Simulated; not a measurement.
# InAs (wurtzite): the structure under pressure, part 2 of 3

Aim: for InAs (wurtzite), follow the structure under pressure; the runs are relaxing cell and atoms and phonons.

DFT r2SCAN, scalar-relativistic, plane waves, PAW. The steps go on from the part before.

## 3. Cell and atoms relaxed at 4 GPa

It takes the final geometry of step 2.

The input, input.yaml:

```yaml
crystal:
  lattice:
    - [4.310400165, 0.0, 0.0]
    - [-2.1552000825, 3.7329160434, 0.0]
    - [0.0, 0.0, 7.0843929367]
  atoms:
    - { symbol: In, position: [0.3333333333, 0.6666666667, 0.000306624] }
    - { symbol: In, position: [0.6666666667, 0.3333333333, 0.500306624] }
    - { symbol: As, position: [0.3333333333, 0.6666666667, 0.374693376] }
    - { symbol: As, position: [0.6666666667, 0.3333333333, 0.874693376] }
scf:
  occupations: { method: gaussian, width: 0.02 }
output:
  forces: true
  stress: true
  eigenvalues: true
hamiltonian:
  xc: r2scan
basis:
  ecutwfc: 500
kpoints:
  mp_grid: { grid: [12, 12, 8] }
relax:
  f_tol: 0.001
  max_steps: 60
  cell: { stress_tol: 0.01, p_target: 4 }
```

Started as:

```bash
> dft run input.yaml --threads 2 --pin off --max-ram 6144MiB --backend cpu --events-out ev --progress --plain --runs-dir out
```

The log of the run:

```text
Warning: RAYON_NUM_THREADS=2 ignored (pool sized by the plan → 2); use --threads N
Engine: dft, aarch64-unknown-linux-gnu
Pseudopotentials: kind: paw
Pseudopotential: In, paw, valence charge 13, recommended cutoff 500 eV (meta_gga), In.paw
Pseudopotential: As, paw, valence charge 15, recommended cutoff 500 eV (meta_gga), As.paw
Functional definition: r2SCAN
  parameter k0 = 0.174
  parameter k1 = 0.065
  parameter a1 = 4.9479
  exchange = r2scan_x(k0 = k0, k1 = k1, a1 = a1)
  correlation = r2scan_c
Crystal: 4 atoms, lattice volume = 113.990 Å³
Basis set: ecut = 500 eV, 2875 PW (Γ), exchange–correlation on 128×128×216 points (64 copies of the dense FFT grid, shifted against one another)
Bands: 34, of which v1, the nominal top of the filled ones, is band 28 counted from 1 (27 counted from 0)
Symmetry: 12 space group operations
Space group: P63mc (ITA 186), of the structure as read, at distance tolerance 4.8e-5 Å
k-points: 95 of 1152 (time reversal used)
Non-local potential: In, projectors of the file, l = 0: 2, l = 1: 2, l = 2: 2, l = 3: 2
Non-local potential: As, projectors of the file, l = 0: 2, l = 1: 2, l = 2: 3, l = 3: 1
PAW form: soft (Blöchl's): semilocal exchange-correlation on the pseudo side does not see the compensation charge
PAW frozen core: In, regenerated for the run's functional (the file was generated under x = pbe(κ = 0.804, μ = 0.2195149727645171), c = pbe(β = 0.06672455060314922))
PAW frozen core: As, regenerated for the run's functional (the file was generated under x = pbe(κ = 0.804, μ = 0.2195149727645171), c = pbe(β = 0.06672455060314922))
PAW one-centre angular grid: In, 590 points (default); XC on 289 of its mesh's 2783 points in the sphere
PAW one-centre angular grid: As, 590 points (default); XC on 160 Gauss nodes
Initial density: superposition of atomic densities (neutral atoms: chi_scale 0, normalization atom), corrected by the library's trained network
Initial wavefunctions: pseudopotential atomic-orbital guess
Functional: x = r2scan, c = r2scan; τ floored in thin density (d = 2e-4 eV/Å³)
SCF iter   1: F=—  HF=-20954.316072 eV  |F-HF|=—  |Δ(HF+E_count)|=         —  Δρ=5.94e-3  dr2=2.23e-2  dr2_τ=1.52e-2  ethr=1.77e-3  ⟨swp⟩=6.8  Hψ=14313  notcnv=0
preconditioner: auto → Resta (q_TF=auto, 2.424 Å⁻¹)  ε∞=3.0  [insulator: Δε(μ)=0.097 eV  Ē_g=14.642 eV  σ=0.020 eV  W_gap=1.00  n_scr=22 (ndim 8)  ℏωp=20.9 eV  f_vac=0.106  D(μ)=0.00/eV (n_scr^D=0)  ε∞_Penn≈3.0]
SCF iter   2: F=—  HF=-20954.328712 eV  |F-HF|=—  |Δ(HF+E_count)|=   1.26e-2  Δρ=2.43e-3  dr2=4.17e-3  dr2_τ=1.51e-4  ethr=3.98e-5  ⟨swp⟩=3.0  Hψ=7492  notcnv=0  defer=135
SCF iter   3: F=—  HF=-20954.329173 eV  |F-HF|=—  |Δ(HF+E_count)|=   4.60e-4  Δρ=8.55e-4  dr2=7.86e-4  dr2_τ=1.31e-5  ethr=7.44e-6  ⟨swp⟩=3.0  Hψ=5231  notcnv=0  defer=135
SCF iter   4: F=—  HF=-20954.329323 eV  |F-HF|=—  |Δ(HF+E_count)|=   1.51e-4  Δρ=2.18e-4  dr2=6.40e-5  dr2_τ=1.49e-6  ethr=1.40e-6  ⟨swp⟩=2.0  Hψ=5702  notcnv=0  defer=135
SCF iter   5: F=—  HF=-20954.329342 eV  |F-HF|=—  |Δ(HF+E_count)|=   1.87e-5  Δρ=6.57e-5  dr2=6.34e-6  dr2_τ=8.93e-8  ethr=1.14e-7  ⟨swp⟩=2.0  Hψ=5755  notcnv=0  defer=135
SCF iter   6: F=—  HF=-20954.329347 eV  |F-HF|=—  |Δ(HF+E_count)|=   4.77e-6  Δρ=1.04e-5  dr2=1.29e-7  dr2_τ=3.08e-9  ethr=1.13e-8  ⟨swp⟩=2.0  Hψ=4481  notcnv=0  defer=135
SCF iter   7: F=-20954.329347 eV  HF=-20954.329347 eV  |F-HF|=5.09e-9  |Δ(HF+E_count)|=   9.15e-8  Δρ=2.57e-6  dr2=7.92e-9  dr2_τ=2.20e-10  ethr=1.79e-10  ⟨swp⟩=8.9  Hψ=13891  notcnv=0
SCF 1 converged in 7 iterations: F = -20954.329347 eV  dr2 = 7.92e-9
relax step   1: F+E_penalty+E_count = -20954.32934680 eV  Δ(F+E_penalty+E_count) = +0.000e0 eV  max|allowed force component| = 2.222e-5 eV/Å  Δτ_max = 0.0000 Å  P = +0.003 GPa  Ω = 113.990 Å³  (7 SCF iters, dr2 threshold 1.00e-7 eV, accepted)
Crystal: 4 atoms, lattice volume = 101.945 Å³
Basis set: ecut = 500 eV, 2587 PW (Γ), exchange–correlation on 128×128×216 points (64 copies of the dense FFT grid, shifted against one another)
Initial density: handed on by an earlier stage of this run
Initial wavefunctions: those handed on with the density
iter 1 solved again at ethr=2.45e-5 eV; its pass at ethr=3.10e-3 eV (dr2=1.37e-2 eV) is discarded
SCF iter   1: F=—  HF=-20953.700829 eV  |F-HF|=—  |Δ(HF+E_count)|=         —  Δρ=2.80e-3  dr2=1.28e-2  dr2_τ=1.31e-1  ethr=2.45e-5  ⟨swp⟩=2.1  Hψ=17400  notcnv=0
preconditioner: auto → Resta (q_TF=auto, 2.469 Å⁻¹)  ε∞=3.1  [insulator: Δε(μ)=0.558 eV  Ē_g=15.096 eV  σ=0.020 eV  W_gap=1.00  n_scr=22 (ndim 8)  ℏωp=22.1 eV  f_vac=0.056  D(μ)=0.00/eV (n_scr^D=0)  ε∞_Penn≈3.1]
SCF iter   2: F=—  HF=-20954.049211 eV  |F-HF|=—  |Δ(HF+E_count)|=   3.48e-1  Δρ=2.88e-3  dr2=1.27e-2  dr2_τ=5.62e-5  ethr=2.28e-5  ⟨swp⟩=4.0  Hψ=6990  notcnv=0
SCF iter   3: F=—  HF=-20954.048402 eV  |F-HF|=—  |Δ(HF+E_count)|=   8.09e-4  Δρ=1.14e-3  dr2=1.75e-3  dr2_τ=2.97e-5  ethr=2.27e-5  ⟨swp⟩=2.1  Hψ=4554  notcnv=0  defer=5
SCF iter   4: F=—  HF=-20954.048774 eV  |F-HF|=—  |Δ(HF+E_count)|=   3.72e-4  Δρ=3.36e-4  dr2=8.55e-5  dr2_τ=1.89e-6  ethr=3.12e-6  ⟨swp⟩=2.0  Hψ=6425  notcnv=0  defer=5
SCF iter   5: F=—  HF=-20954.048692 eV  |F-HF|=—  |Δ(HF+E_count)|=   8.24e-5  Δρ=3.09e-4  dr2=1.26e-4  dr2_τ=1.18e-6  ethr=1.53e-7  ⟨swp⟩=2.0  Hψ=5885  notcnv=0  defer=5
SCF iter   6: F=—  HF=-20954.048678 eV  |F-HF|=—  |Δ(HF+E_count)|=   1.43e-5  Δρ=1.12e-4  dr2=1.96e-5  dr2_τ=1.36e-7  ethr=1.53e-7  ⟨swp⟩=2.0  Hψ=3899  notcnv=0  defer=5
SCF iter   7: F=—  HF=-20954.048676 eV  |F-HF|=—  |Δ(HF+E_count)|=   1.20e-6  Δρ=5.68e-5  dr2=4.36e-6  dr2_τ=3.27e-8  ethr=3.50e-8  ⟨swp⟩=2.2  Hψ=4025  notcnv=0  defer=5
SCF iter   8: F=—  HF=-20954.048676 eV  |F-HF|=—  |Δ(HF+E_count)|=   4.45e-8  Δρ=2.15e-5  dr2=6.64e-7  dr2_τ=5.10e-9  ethr=7.78e-9  ⟨swp⟩=2.0  Hψ=3789  notcnv=0  defer=5
SCF iter   9: F=-20954.048676 eV  HF=-20954.048676 eV  |F-HF|=2.00e-8  |Δ(HF+E_count)|=   1.39e-8  Δρ=6.74e-6  dr2=6.62e-8  dr2_τ=4.85e-10  ethr=7.14e-10  ⟨swp⟩=5.1  Hψ=10393  notcnv=0
SCF 2 converged in 9 iterations: F = -20954.048676 eV  dr2 = 6.62e-8
relax step   2: F+E_penalty+E_count = -20954.04867626 eV  Δ(F+E_penalty+E_count) = +2.807e-1 eV  max|allowed force component| = 4.134e-3 eV/Å  Δτ_max = 0.0019 Å  P = +8.321 GPa  Ω = 101.945 Å³  energy of the carried Pulay correction = +1.169e-3 eV  (9 SCF iters, dr2 threshold 4.00e-7 eV, accepted)
Crystal: 4 atoms, lattice volume = 107.862 Å³
Basis set: ecut = 500 eV, 2767 PW (Γ), exchange–correlation on 128×128×216 points (64 copies of the dense FFT grid, shifted against one another)
iter 1 solved again at ethr=7.60e-6 eV; its pass at ethr=3.10e-3 eV (dr2=4.26e-3 eV) is discarded
SCF iter   1: F=—  HF=-20954.162807 eV  |F-HF|=—  |Δ(HF+E_count)|=         —  Δρ=1.54e-3  dr2=3.95e-3  dr2_τ=3.66e-2  ethr=7.60e-6  ⟨swp⟩=2.9  Hψ=18485  notcnv=0
preconditioner: auto → Resta (q_TF=auto, 2.446 Å⁻¹)  ε∞=3.1  [insulator: Δε(μ)=0.512 eV  Ē_g=14.794 eV  σ=0.020 eV  W_gap=1.00  n_scr=22 (ndim 8)  ℏωp=21.5 eV  f_vac=0.098  D(μ)=0.00/eV (n_scr^D=0)  ε∞_Penn≈3.1]
SCF iter   2: F=—  HF=-20954.264917 eV  |F-HF|=—  |Δ(HF+E_count)|=   1.02e-1  Δρ=1.67e-3  dr2=4.78e-3  dr2_τ=2.80e-5  ethr=7.06e-6  ⟨swp⟩=3.2  Hψ=6549  notcnv=0
SCF iter   3: F=—  HF=-20954.264209 eV  |F-HF|=—  |Δ(HF+E_count)|=   7.08e-4  Δρ=7.30e-4  dr2=8.21e-4  dr2_τ=8.22e-6  ethr=7.06e-6  ⟨swp⟩=2.0  Hψ=4486  notcnv=0
SCF iter   4: F=—  HF=-20954.264291 eV  |F-HF|=—  |Δ(HF+E_count)|=   8.12e-5  Δρ=2.18e-4  dr2=3.40e-5  dr2_τ=9.83e-7  ethr=1.47e-6  ⟨swp⟩=2.0  Hψ=5918  notcnv=0
SCF iter   5: F=—  HF=-20954.264252 eV  |F-HF|=—  |Δ(HF+E_count)|=   3.90e-5  Δρ=2.03e-4  dr2=5.23e-5  dr2_τ=5.40e-7  ethr=6.07e-8  ⟨swp⟩=2.0  Hψ=5890  notcnv=0
SCF iter   6: F=—  HF=-20954.264245 eV  |F-HF|=—  |Δ(HF+E_count)|=   6.73e-6  Δρ=7.20e-5  dr2=8.20e-6  dr2_τ=5.06e-8  ethr=6.07e-8  ⟨swp⟩=2.0  Hψ=3738  notcnv=0
SCF iter   7: F=—  HF=-20954.264244 eV  |F-HF|=—  |Δ(HF+E_count)|=   9.92e-7  Δρ=3.00e-5  dr2=1.24e-6  dr2_τ=8.22e-9  ethr=1.46e-8  ⟨swp⟩=2.0  Hψ=3885  notcnv=0
SCF iter   8: F=-20954.264244 eV  HF=-20954.264244 eV  |F-HF|=7.32e-8  |Δ(HF+E_count)|=   8.60e-8  Δρ=1.16e-5  dr2=2.09e-7  dr2_τ=1.32e-9  ethr=7.14e-10  ⟨swp⟩=5.0  Hψ=11080  notcnv=0
SCF 3 converged in 8 iterations: F = -20954.264244 eV  dr2 = 2.09e-7
relax step   3: F+E_penalty+E_count = -20954.26424371 eV  Δ(F+E_penalty+E_count) = -2.156e-1 eV  max|allowed force component| = 1.780e-3 eV/Å  Δτ_max = 0.0003 Å  P = +3.613 GPa  Ω = 107.862 Å³  energy of the carried Pulay correction = +5.787e-4 eV  (8 SCF iters, dr2 threshold 4.00e-7 eV, accepted)
Crystal: 4 atoms, lattice volume = 107.326 Å³
Basis set: ecut = 500 eV, 2743 PW (Γ), exchange–correlation on 128×128×216 points (64 copies of the dense FFT grid, shifted against one another)
iter 1 solved again at ethr=8.05e-8 eV; its pass at ethr=3.10e-3 eV (dr2=4.51e-5 eV) is discarded
SCF iter   1: F=—  HF=-20954.250783 eV  |F-HF|=—  |Δ(HF+E_count)|=         —  Δρ=1.33e-4  dr2=2.87e-5  dr2_τ=2.86e-4  ethr=8.05e-8  ⟨swp⟩=3.0  Hψ=16351  notcnv=0
preconditioner: auto → Resta (q_TF=auto, 2.448 Å⁻¹)  ε∞=3.1  [insulator: Δε(μ)=0.455 eV  Ē_g=14.832 eV  σ=0.020 eV  W_gap=1.00  n_scr=22 (ndim 8)  ℏωp=21.5 eV  f_vac=0.082  D(μ)=0.00/eV (n_scr^D=0)  ε∞_Penn≈3.1]
SCF iter   2: F=—  HF=-20954.251599 eV  |F-HF|=—  |Δ(HF+E_count)|=   8.16e-4  Δρ=1.49e-4  dr2=3.65e-5  dr2_τ=1.81e-7  ethr=5.13e-8  ⟨swp⟩=3.0  Hψ=5277  notcnv=0
SCF iter   3: F=—  HF=-20954.251595 eV  |F-HF|=—  |Δ(HF+E_count)|=   4.38e-6  Δρ=6.88e-5  dr2=7.19e-6  dr2_τ=4.46e-8  ethr=5.13e-8  ⟨swp⟩=2.0  Hψ=3923  notcnv=0
SCF iter   4: F=—  HF=-20954.251595 eV  |F-HF|=—  |Δ(HF+E_count)|=   6.46e-7  Δρ=1.35e-5  dr2=1.77e-7  dr2_τ=6.50e-9  ethr=7.14e-10  ⟨swp⟩=4.1  Hψ=14777  notcnv=0
SCF iter   5: F=-20954.251595 eV  HF=-20954.251595 eV  |F-HF|=4.05e-8  |Δ(HF+E_count)|=   3.69e-7  Δρ=1.13e-5  dr2=1.44e-7  dr2_τ=1.91e-9  ethr=3.17e-10  ⟨swp⟩=5.7  Hψ=12178  notcnv=0
SCF 4 converged in 5 iterations: F = -20954.251595 eV  dr2 = 1.44e-7
relax step   4: F+E_penalty+E_count = -20954.25159495 eV  Δ(F+E_penalty+E_count) = +1.265e-2 eV  max|allowed force component| = 1.027e-3 eV/Å  Δτ_max = 0.0005 Å  P = +3.986 GPa  Ω = 107.326 Å³  energy of the carried Pulay correction = +6.308e-4 eV  (5 SCF iters, dr2 threshold 4.00e-7 eV, accepted)
Crystal: 4 atoms, lattice volume = 107.306 Å³
iter 1 solved again at ethr=6.61e-10 eV; its pass at ethr=3.10e-3 eV (dr2=3.70e-7 eV) is discarded
SCF iter   1: F=—  HF=-20954.251088 eV  |F-HF|=—  |Δ(HF+E_count)|=         —  Δρ=1.78e-5  dr2=3.31e-7  dr2_τ=1.18e-6  ethr=6.61e-10  ⟨swp⟩=2.0  Hψ=15352  notcnv=0
preconditioner: auto → Resta (q_TF=auto, 2.448 Å⁻¹)  ε∞=3.1  [insulator: Δε(μ)=0.463 eV  Ē_g=14.832 eV  σ=0.020 eV  W_gap=1.00  n_scr=22 (ndim 8)  ℏωp=21.5 eV  f_vac=0.082  D(μ)=0.00/eV (n_scr^D=0)  ε∞_Penn≈3.1]
SCF iter   2: F=—  HF=-20954.251090 eV  |F-HF|=—  |Δ(HF+E_count)|=   1.69e-6  Δρ=7.32e-6  dr2=6.90e-8  dr2_τ=2.33e-9  ethr=5.90e-10  ⟨swp⟩=2.3  Hψ=4972  notcnv=0
SCF iter   3: F=—  HF=-20954.251090 eV  |F-HF|=—  |Δ(HF+E_count)|=   1.07e-8  Δρ=4.30e-6  dr2=2.63e-8  dr2_τ=2.76e-10  ethr=1.23e-10  ⟨swp⟩=1.0  Hψ=3230  notcnv=0
SCF iter   4: F=—  HF=-20954.251090 eV  |F-HF|=—  |Δ(HF+E_count)|=   9.08e-9  Δρ=7.07e-7  dr2=7.72e-10  dr2_τ=1.94e-11  ethr=4.70e-11  ⟨swp⟩=3.0  Hψ=5119  notcnv=0
SCF iter   5: F=-20954.251090 eV  HF=-20954.251090 eV  |F-HF|=9.09e-11  |Δ(HF+E_count)|=  6.08e-10  Δρ=4.17e-7  dr2=1.62e-10  dr2_τ=2.35e-12  ethr=1.00e-12  ⟨swp⟩=4.6  Hψ=11189  notcnv=0
SCF 5 converged in 5 iterations: F = -20954.251090 eV  dr2 = 1.62e-10
relax step   5: F+E_penalty+E_count = -20954.25108976 eV  Δ(F+E_penalty+E_count) = +5.052e-4 eV  max|allowed force component| = 5.216e-4 eV/Å  Δτ_max = 0.0001 Å  P = +4.000 GPa  Ω = 107.306 Å³  energy of the carried Pulay correction = +6.328e-4 eV  (5 SCF iters, dr2 threshold 5.39e-10 eV, accepted)
Initial wavefunctions: pseudopotential atomic-orbital guess (no wavefunctions were taken with the density)
iter 1 solved again at ethr=3.87e-8 eV; its pass at ethr=3.10e-3 eV (dr2=2.16e-5 eV) is discarded
SCF iter   1: F=—  HF=-20954.250563 eV  |F-HF|=—  |Δ(HF+E_count)|=         —  Δρ=3.64e-5  dr2=1.75e-7  dr2_τ=1.02e-6  ethr=3.87e-8  ⟨swp⟩=3.5  Hψ=22157  notcnv=0
SCF iter   2: F=—  HF=-20954.250571 eV  |F-HF|=—  |Δ(HF+E_count)|=   7.58e-6  Δρ=1.90e-5  dr2=5.28e-8  dr2_τ=2.24e-8  ethr=3.12e-10  ⟨swp⟩=2.0  Hψ=5890  notcnv=0
SCF iter   3: F=—  HF=-20954.250571 eV  |F-HF|=—  |Δ(HF+E_count)|=   2.55e-7  Δρ=3.53e-6  dr2=2.39e-9  dr2_τ=8.87e-10  ethr=9.43e-11  ⟨swp⟩=2.0  Hψ=4940  notcnv=0
SCF iter   4: F=—  HF=-20954.250571 eV  |F-HF|=—  |Δ(HF+E_count)|=   9.47e-9  Δρ=2.86e-7  dr2=8.32e-11  dr2_τ=5.49e-12  ethr=4.27e-12  ⟨swp⟩=2.0  Hψ=5890  notcnv=0
SCF iter   5: F=—  HF=-20954.250571 eV  |F-HF|=—  |Δ(HF+E_count)|=  4.37e-11  Δρ=1.24e-7  dr2=9.84e-12  dr2_τ=5.57e-13  ethr=1.00e-12  ⟨swp⟩=2.0  Hψ=5890  notcnv=0
SCF iter   6: F=-20954.250571 eV  HF=-20954.250571 eV  |F-HF|=1.09e-11  |Δ(HF+E_count)|=  1.82e-11  Δρ=1.10e-8  dr2=1.19e-13  dr2_τ=9.35e-15  ethr=1.00e-12  ⟨swp⟩=5.2  Hψ=12379  notcnv=0
SCF 6 converged in 6 iterations: F = -20954.250571 eV  dr2 = 1.19e-13
relax step   6: F+E_penalty+E_count = -20954.25057100 eV  Δ(F+E_penalty+E_count) = +5.188e-4 eV  max|allowed force component| = 5.117e-4 eV/Å  Δτ_max = 0.0000 Å  P = +3.994 GPa  Ω = 107.306 Å³  stress off target by 7.25e-3 GPa  SCF on the basis re-selected at this cell (its energy is not comparable with the rows above)  (6 SCF iters)
basis re-selected at this cell: Δ(F+E_penalty+E_count) = +5.188e-4 eV, ΔP = -0.005 GPa vs the last step (what re-selecting the basis moved, of the pressure what is left beyond the Pulay correction that the steps carried, after the strain that the cell walked since its last selection, with what the two solves' SCF thresholds leave and, on support functions, any second-order correction that the steps lacked; it is no measure of the basis error at this ecutwfc). This SCF's stress stands 7.25e-3 GPa from its target on what of the cell is left free (relax.cell.stress_tol is 1.00e-2 GPa) and its largest allowed force component is 5.12e-4 eV/Å (relax.f_tol is 1.00e-3 eV/Å): within both
SCF converged after 6 iterations
Free energy (F): -20954.250571 eV
Harris-Foulkes:  -20954.250571 eV  (|F-HF|=1.09e-11)
Internal energy: -20954.250571 eV  (E = F + TS)
E sigma→0 (E₀):  -20954.250571 eV
Fermi energy:    8.313323 eV
--- Per-component energies (eV) ---
  E_band       = -641.278960
  E_kinetic    = 695.722169
  E_local      = -6490.622968  (includes V_loc(G=0)·N_el)
  E_nonlocal   = -603.880395
  E_hartree    = 3152.978847
  E_xc         = -551.145717
  E_vxc        = -383.251327  (∫ρ·V_xc dr)
  E_paw        = -12066.343422  (= ΣΔE_a)
  E_vpaw       = -188.739787  (= ΣTr[D̂ρ^β])
  E_aug_tail   = 0.000005  (compensation charges beyond the density's cutoff)
  E_vtau       = 23.535648  (kinetic-family band-sum trace: ∫τ·v_τ [+ j·A + Jᵃ·Aᵃ] dr)
  E_ewald      = -5089.975365
  E_core_change = -0.983724  (= ΣΔE_core)
  E_smearing   = -0.000000  (= −TS)
  E_closure    = -0.000000  (closes the sum)
  Σ components = -20954.250571   (vs F -20954.250571, Δ=0.00e0)
--- Forces (eV/Å), atoms counted from 1 ---
  atom   1  In     0.00000000    -0.00000000    -0.00051141
  atom   2  In     0.00000000     0.00000000    -0.00051141
  atom   3  As     0.00000000    -0.00000000     0.00051204
  atom   4  As    -0.00000000     0.00000000     0.00051204
  max |Σ_I F_I| component: 1.26e-6 eV/Å
--- Stress (GPa, compression-positive) ---
        3.992747      -0.000000      -0.000000
       -0.000000       3.992747      -0.000000
       -0.000000      -0.000000       3.997830
  P = ⅓ Tr σ = 3.9944 GPa (39.944 kbar)
--- Band table (eV; the first three rows and the last of 95) ---
  k-point 0: bands = ["-27.5992", "-27.5991", "-27.5963", "-27.5963", "-27.5963", "-27.5963", "-27.5859", "-27.5859", "-27.5855", "-27.5855", "-7.0837", "-6.9335", "-6.9272", "-6.9272", "-6.9022", "-6.9022", "-6.7941", "-6.7941", "-6.7683", "-6.7683", "-4.4828", "-2.8449", "1.9692", "6.9538", "6.9538", "7.9360", "8.0813", "8.0813", "8.5447", "9.2549", "12.2049", "12.2049", "12.5215", "13.8799"]
  k-point 1: bands = ["-27.5992", "-27.5991", "-27.5963", "-27.5963", "-27.5963", "-27.5963", "-27.5859", "-27.5859", "-27.5855", "-27.5855", "-7.0784", "-6.9399", "-6.9264", "-6.9264", "-6.9033", "-6.9033", "-6.7930", "-6.7930", "-6.7691", "-6.7691", "-4.4378", "-2.9405", "2.1473", "6.9890", "6.9890", "7.1899", "8.0274", "8.0274", "9.1960", "9.2970", "12.2520", "12.2520", "12.4421", "13.7783"]
  k-point 2: bands = ["-27.5992", "-27.5991", "-27.5963", "-27.5963", "-27.5963", "-27.5963", "-27.5859", "-27.5859", "-27.5855", "-27.5855", "-7.0634", "-6.9577", "-6.9242", "-6.9242", "-6.9065", "-6.9065", "-6.7897", "-6.7897", "-6.7715", "-6.7715", "-4.3052", "-3.1860", "2.6382", "6.1840", "7.0919", "7.0919", "7.8807", "7.8807", "9.4208", "9.8210", "12.3889", "12.3889", "12.4310", "13.5222"]
  k-point 94: bands = ["-27.5988", "-27.5988", "-27.5963", "-27.5963", "-27.5963", "-27.5963", "-27.5855", "-27.5855", "-27.5855", "-27.5855", "-7.1145", "-7.1145", "-6.8713", "-6.8713", "-6.8679", "-6.8679", "-6.7862", "-6.7862", "-6.7845", "-6.7845", "-2.3523", "-2.3523", "2.0618", "2.0618", "4.6085", "4.6085", "6.4598", "6.4598", "10.6340", "10.6340", "12.9515", "12.9515", "14.2009", "14.2009"]
--- Relaxed structure (5 steps of the walk, 5 accepted, 1 SCFs on fresh bases) ---
  F+E_penalty+E_count = -20954.25057100 eV   max|allowed force component| = 5.117e-4 eV/Å   (the final SCF, on the basis selected at the relaxed cell)
  cell:  # Å, volume = 107.3057 Å³
    - [4.222656081956684, -2.853540282887675e-35, -6.277788622352884e-34]
    - [-2.111328040978342, 3.6569274384193524, -2.7263920278100275e-18]
    - [-8.44192644101257e-34, -5.174194168853207e-18, 6.94897544453978]
  atoms:
    - { symbol: In, position: [0.3333333333333333, 0.6666666666666666, 0.0005735749263149633] }
    - { symbol: In, position: [0.6666666666666666, 0.3333333333333333, 0.500573574926315] }
    - { symbol: As, position: [0.3333333333333333, 0.6666666666666666, 0.3744264250736851] }
    - { symbol: As, position: [0.6666666666666666, 0.3333333333333333, 0.8744264250736851] }
```

Wall time 4.4 min (2 threads of Arm Neoverse V1, shared host); peak memory 0.79 GiB.

The steps of the relaxation:

```
step  E - E(step 1) (eV/cell)  largest force component (eV/Å)  pressure (GPa)  volume (Å³)
   1                   0.0000                          0.0000            0.00       113.99
   2                   0.2807                          0.0041            8.32       101.94
   3                   0.0651                          0.0018            3.61       107.86
   4                   0.0778                          0.0010            3.99       107.33
   5                   0.0783                          0.0005            4.00       107.31
   6                   0.0788                          0.0005            3.99       107.31
```

Step 1 is the start. Step 6 repeats the geometry before it on a plane-wave basis chosen anew for that cell, so its energy need not be comparable with the rows above.

«Before» is this run's own start.

|  | before | after | change |
| --- | --- | --- | --- |
| a (Å) | 4.310 | 4.223 | -2.0 % |
| b (Å) | 4.310 | 4.223 | -2.0 % |
| c (Å) | 7.084 | 6.949 | -1.9 % |
| volume (Å³/atom) | 28.50 | 26.83 | -5.9 % |
| shortest distance (Å) | 2.643 | 2.591 | -2.0 % |
| space group (0.01 Å) | P6_3mc | P6_3mc | same |

Forces and stress were held to the start's 12 operations: a distortion of lower symmetry was not tested.

[end of part 2 of 3]
